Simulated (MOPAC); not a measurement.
**CH4BrClSi (SMILES C[SiH](Cl)Br): PM7**

Aim: the vertical ionisation energy of CH4BrClSi at PM7, from 2 runs. 

Program for the calculation: MOPAC 23.2.5.

12 further runs of the same task are left out: 1 that didn't finish, 11 set aside as unsound or not needed.

### 1 The system as given

The species is CH4BrClSi (8 atoms), meant as a singlet with charge 0. As SMILES, `C[SiH](Cl)Br`. The shape was relaxed beforehand at PM7.

Bond lengths: C1–Si2 1.840 Å, Si2–Cl3 2.024 Å, Si2–Br4 2.193 Å, C1–H5 1.109 Å, C1–H6 1.112 Å, C1–H7 1.111 Å, Si2–H8 1.463 Å. Some angles: C1–Si2–Cl3 108.8°, C1–Si2–Br4 110.0°, Cl3–Si2–Br4 110.4°, C1–Si2–H8 109.4°, Cl3–Si2–H8 109.2°, Br4–Si2–H8 109.0°, Si2–C1–H5 113.2°, Si2–C1–H6 111.5°, Si2–C1–H7 112.3°, H5–C1–H6 106.7°.

### 2 The harmonic vibrations at PM7

File run.mop:

```
PM7 FORCE THERMO(298,398,100) AUX(PRECISION=9) THREADS=1
CH4BrClSi
C[SiH](Cl)Br
C     -0.254677 +1     0.948054 +1     0.128854 +1
Si     0.306232 +1    -0.769749 +1    -0.215154 +1
Cl     1.638516 +1    -1.317275 +1     1.206274 +1
Br    -1.411748 +1    -2.132413 +1    -0.219699 +1
H     -0.982624 +1     1.327988 +1    -0.616805 +1
H     -0.747251 +1     1.023995 +1     1.122437 +1
H      0.587794 +1     1.671526 +1     0.139173 +1
H      0.955788 +1    -0.816350 +1    -1.525775 +1
```

On the command line:

```sh
$ mopac run.mop
```

run.out:

```text
MOPAC v23.2.5
PM7 CALCULATION RESULTS
[...]
           Empirical Formula: C H4 Si Cl Br  =     8 atoms
      MOLECULAR POINT GROUP   :   C1
[...]
 DIPOLE           X         Y         Z       TOTAL
 POINT-CHG.    -1.672    -1.456    -1.477     2.664
 HYBRID        -0.352     0.458     0.475     0.748
 SUM           -2.023    -0.998    -1.002     2.469
          GRADIENT NORM =   0.00565
[...]
          ZERO POINT ENERGY      28.130 KCAL/MOL
[...]
 FREQUENCY           144.41         C 1 -- Si2         +20.9% (181.7%)     36.1%
[...]
 FREQUENCY           153.07         C 1 -- H 6         +33.4% (357.6%)      0.1%
[...]
 FREQUENCY          2285.35         Si2 -- H 8         +99.5% (100.0%)    100.0%
[...]
 FREQUENCY          2626.31         C 1 -- H 6         +49.8% ( 72.8%)     97.6%
[...]
 FREQUENCY          2628.86         C 1 -- H 5         +63.5% ( 82.2%)     99.3%
[...]
 FREQUENCY          2733.86         C 1 -- H 5         +35.3% ( 56.9%)     96.5%
[...]
   TEMP. (K)   PARTITION FUNCTION   H.O.F.    ENTHALPY  HEAT CAPACITY ENTROPY
                                   KCAL/MOL   CAL/MOLE    CAL/K/MOL  CAL/K/MOL
 298.00  VIB.     0.1371D+02                  2094.5233    13.9672    12.2320
         ROT.     0.3240D+06                   888.2803     2.9808    28.1956
         INT.     0.4444D+07                  2982.8036    16.9480    40.4276
         TRA.     0.1947D+28                  1480.4672     4.9680    41.1072
         TOT.                      -75.162    4463.2707    21.9160    81.5347
 298.00  VIB.     0.1371D+02                  2094.5233    13.9672    12.2320
         ROT.     0.3240D+06                   888.2803     2.9808    28.1956
[...]
           FORCE CONSTANT IN CARTESIAN COORDINATES (Millidynes/A)
    ATOM   CHEMICAL       X               Y               Z
   NUMBER   SYMBOL  FORCE CONSTANT  FORCE CONSTANT  FORCE CONSTANT
      1       C        5.068010        5.737273        5.701120
      2      Si        4.144003        4.228368        4.286819
      3      Cl        0.518695        2.920985        0.198470
      4      Br        0.489455        0.824748        1.912087
      5       H        1.140801        3.402426        0.541474
      6       H        1.080556        1.254209        2.747611
      7       H        1.102020        1.306039        2.668431
      8       H        0.588582        0.866305        2.131706
[...]
 * JOB ENDED NORMALLY *
[...]
```

Run time: 0.18 s. Hardware: 1 thread of Intel Xeon 6975P-C (Granite Rapids), shared host.

### 3 The doublet cation: a single-point energy at PM7

File run.mop:

```
UHF DISP CHARGE=1 DOUBLET 1SCF PM7 AUX(PRECISION=6) THREADS=1


C     -0.254677 1     0.948054 1     0.128854 1
Si     0.306232 1    -0.769749 1    -0.215154 1
Cl     1.638516 1    -1.317275 1     1.206274 1
Br    -1.411748 1    -2.132413 1    -0.219699 1
H     -0.982624 1     1.327988 1    -0.616805 1
H     -0.747251 1     1.023995 1     1.122437 1
H      0.587794 1     1.671526 1     0.139173 1
H      0.955788 1    -0.816350 1    -1.525775 1
```

On the command line:

```sh
$ mopac run.mop
```

run.out:

```text
MOPAC v23.2.5
PM7 CALCULATION RESULTS
[...]
           Empirical Formula: C H4 Si Cl Br  =     8 atoms
      MOLECULAR POINT GROUP   :   C1
[...]
     SCF FIELD WAS ACHIEVED
[...]
                              SUM =        159.97230 KCAL/MOL = FINAL HEAT OF FORMATION
          TOTAL ENERGY            =       -760.11278 EV
          ELECTRONIC ENERGY       =      -2093.59641 EV
          CORE-CORE REPULSION     =       1333.48363 EV
          COSMO AREA              =        133.33 SQUARE ANGSTROMS
          COSMO VOLUME            =        127.29 CUBIC ANGSTROMS
          IONIZATION POTENTIAL    =         15.787922 EV
          ALPHA SOMO LUMO (EV)    =        -15.793 -5.985
          BETA  SOMO LUMO (EV)    =        -15.788 -9.737
          NO. OF ALPHA ELECTRONS  =         13
          NO. OF BETA  ELECTRONS  =         12
          MOLECULAR WEIGHT        =        159.4851         POINT GROUP:  C1
[...]
                             CARTESIAN COORDINATES
   1    C       -0.254677000     0.948054000     0.128854000
   2   Si        0.306232000    -0.769749000    -0.215154000
   3   Cl        1.638516000    -1.317275000     1.206274000
   4   Br       -1.411748000    -2.132413000    -0.219699000
   5    H       -0.982624000     1.327988000    -0.616805000
   6    H       -0.747251000     1.023995000     1.122437000
   7    H        0.587794000     1.671526000     0.139173000
   8    H        0.955788000    -0.816350000    -1.525775000
           Empirical Formula: C H4 Si Cl Br  =     8 atoms
      MOLECULAR POINT GROUP   :   C1
[...]
              NET ATOMIC CHARGES AND DIPOLE CONTRIBUTIONS
  ATOM NO.   TYPE          CHARGE      No. of ELECS.   s-Pop       p-Pop       d-Pop
    1          C          -0.570394        4.5704     1.05280     3.51760
    2         Si           0.190140        3.8099     0.84478     2.71909     0.24599
    3         Cl          -0.056291        7.0563     1.98241     5.07029     0.00359
    4         Br           0.662581        6.3374     1.87444     4.45975     0.00323
    5          H           0.204375        0.7956     0.79562
    6          H           0.203598        0.7964     0.79640
    7          H           0.233636        0.7664     0.76636
    8          H           0.132354        0.8676     0.86765
 DIPOLE           X         Y         Z       TOTAL
 POINT-CHG.    -2.900     0.680    -2.494     3.885
 HYBRID        -0.204     0.147     0.565     0.618
 SUM           -3.104     0.827    -1.929     3.747
[...]
                    (S**2)  =    0.752415
[...]
 * JOB ENDED NORMALLY *
[...]
```

It took 0.06 s on 1 thread of Intel Xeon 6975P-C (Granite Rapids), shared host.

### 4 What came out

At PM7:

| quantity | value |
| --- | --- |
| run 2, PM7: heat of formation | -75.2 kcal/mol |
| run 2, PM7: lowest harmonic wavenumber | 144 cm⁻¹ |
| run 2, PM7: highest harmonic wavenumber | 2734 cm⁻¹ |
| run 2, PM7: zero-point energy | 117.7 kJ/mol |
| doublet cation: total energy | -27.93363 Eh |
| doublet cation: HOMO energy (over α and β) | -15.79 eV |
| doublet cation: LUMO energy (over α and β) | -9.74 eV |
| doublet cation: dispersion energy | -1.74 kJ/mol |
| doublet cation: heat of formation | 160.0 kcal/mol |
| doublet cation: ⟨S²⟩ | 0.752 |
| vertical ionisation energy (to the doublet cation) | 10.196 eV |

What this shows: The vertical ionisation energy comes to 10.20 eV (235 kcal/mol). All 18 modes (run 2, PM7) are real, so the shape is a minimum at this level.
